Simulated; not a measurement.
# SbHCl (SMILES [Cl][SbH]): UPBE0/STO-3G

What is the electronic atomisation energy of SbHCl at UPBE0/STO-3G? 

The calculation is run with an electronic-structure code.

50 further runs of the same task are left out: 7 that didn't finish, 43 set aside as unsound or not needed.

## (1) Starting point

The species is SbHCl (3 atoms), meant as a doublet with charge 0. As SMILES, `[Cl][SbH]`. The coordinates come from a PBE0-D4/def2-TZVP relaxation.

Bond lengths: Cl1–Sb2 2.346 Å, Sb2–H3 1.717 Å. Angles: Cl1–Sb2–H3 93.4°.

## (2) The energy at UPBE0/STO-3G

molecule.yaml

```yaml
crystal:
  periodic: [false, false, false]
  atoms:
    - {symbol: Cl, position_ang: [1.433600, 0.355900, 0.815000]}
    - {symbol: Sb, position_ang: [-0.627500, 0.630800, -0.272300]}
    - {symbol: H, position_ang: [-0.817000, -1.051500, -0.556000]}
basis:
  gaussian:
    orbitals: STO-3G
magnetization:
  spin_polarized: true
  initial_magnetization: 1
hamiltonian:
  xc: {name: PBE0}
accuracy: high
```

Command:

```bash
$ dft run molecule.yaml --threads 1 --pin off --max-ram 2610MiB --events-out events.jsonl --progress --plain --runs-dir runs
```

Log:

```text
Warning: RAYON_NUM_THREADS=1 ignored (pool sized by the plan → 1); use --threads N
Functional definition: PBE0
  name "PBE0"
  parameter a = 0.25
  parameter kappa = 0.804
  parameter beta = 0.06672455060314922
  exchange = (1 - a)*pbe_x(kappa = kappa, mu = beta*pi^2/3) + a*exact_x
  correlation = pbe_c(beta = beta)
471 factors; integrals over basis functions are off by at most 3.7e-8 eV
mean field evaluation 1: about -182555.8569 eV, gradient 5.7e0 eV
mean field evaluation 2: about -182555.9882 eV, gradient 5.3e0 eV
mean field evaluation 4: about -182556.3578 eV, gradient 2.6e-1 eV
mean field evaluation 8: about -182556.3554 eV, gradient 6.9e-3 eV
mean field evaluation 16: about -182556.3554 eV, gradient 9.6e-7 eV
mean field -182556.35544727 eV, -6708.8223215450 hartree, gradient 9.3e-8 eV, S^2 0.752043; 0 other end points of the search recorded, 0 dependent functions left out
reference -182556.35544851 eV, -6708.8223215907 hartree; 35, 34 occupied and 2, 3 virtual orbitals, 471 factors
Total energy: -182556.35544851 eV, -6708.8223215907 hartree
```

Run time: 3.3 s. Hardware: 1 thread of Arm Neoverse V1, shared host; peak memory 0.16 GiB.

## (3) The Cl atom, same level

job.yaml

```yaml
crystal:
  periodic: [false, false, false]
  atoms:
    - {symbol: Cl, position_ang: [0.000000, 0.000000, 0.000000]}
basis:
  gaussian: {orbitals: STO-3G}
magnetization: {spin_polarized: true, initial_magnetization: 1}
hamiltonian: {xc: pbe0}
accuracy: high
```

Command:

```bash
$ dft run job.yaml --threads 1 --pin off --max-ram 2610MiB --events-out events.jsonl --progress --plain --runs-dir runs
```

Log:

```text
Warning: RAYON_NUM_THREADS=1 ignored (pool sized by the plan → 1); use --threads N
Functional definition: PBE0
  name "PBE0"
  parameter a = 0.25
  parameter kappa = 0.804
  parameter beta = 0.06672455060314922
  exchange = (1 - a)*pbe_x(kappa = kappa, mu = beta*pi^2/3) + a*exact_x
  correlation = pbe_c(beta = beta)
42 factors; integrals over basis functions are off by at most 4.6e-9 eV
mean field evaluation 1: about -12380.8808 eV, gradient 2.2e-1 eV
mean field evaluation 2: about -12380.8809 eV, gradient 4.0e-3 eV
mean field evaluation 4: about -12380.8821 eV, gradient 3.9e-8 eV
mean field -12380.88213505 eV, -454.9890263996 hartree, gradient 1.7e-8 eV, S^2 0.750000; 0 other end points of the search recorded, 0 dependent functions left out
reference -12380.88213576 eV, -454.9890264257 hartree; 9, 8 occupied and 0, 1 virtual orbitals, 42 factors
Total energy: -12380.88213576 eV, -454.9890264257 hartree
```

Run time: 0.32 s. Hardware: 1 thread of Arm Neoverse V1, shared host.

## (4) The H atom, same level

run.yaml

```yaml
crystal:
  periodic: [false, false, false]
  atoms:
    - {symbol: H, position_ang: [0.000000, 0.000000, 0.000000]}
basis:
  gaussian: {orbitals: STO-3G}
hamiltonian: {xc: pbe0}
accuracy: high
magnetization: {spin_polarized: true, initial_magnetization: 1}
```

Run the same way, it converges to -0.46651 Eh (log not shown).

## (5) The Sb atom

run.yaml

```yaml
crystal:
  periodic: [false, false, false]
  atoms:
    - symbol: Sb
      position_ang: [0.000000, 0.000000, 0.000000]
basis:
  gaussian: {orbitals: STO-3G}
magnetization: {spin_polarized: true, initial_magnetization: 3}
hamiltonian: {xc: pbe0}
accuracy: high
```

Run the same way, it converges to -6253.09183 Eh (log not shown).

## (6) Summary of results

At UPBE0/STO-3G:

| quantity | value |
| --- | --- |
| molecule: total energy | -6708.82232 Eh |
| molecule: ⟨S²⟩ | 0.752 |
| Cl atom: total energy | -454.98903 Eh |
| Cl atom: ⟨S²⟩ | 0.750 |
| H atom: total energy | -0.46651 Eh |
| H atom: ⟨S²⟩ | 0.750 |
| Sb atom: total energy | -6253.09183 Eh |
| Sb atom: ⟨S²⟩ | 3.750 |
| electronic atomisation energy | 7.482 eV |

**Reading.** Taking the molecule apart into free atoms costs 7.48 eV (173 kcal/mol), before zero-point energy and without spin-orbit coupling. In a minimal basis such a difference can be off by several eV, whatever the method. Relativity is left out (molecule) although the molecule holds a heavy atom. Relativity is left out (Sb atom) although the molecule holds a heavy atom.
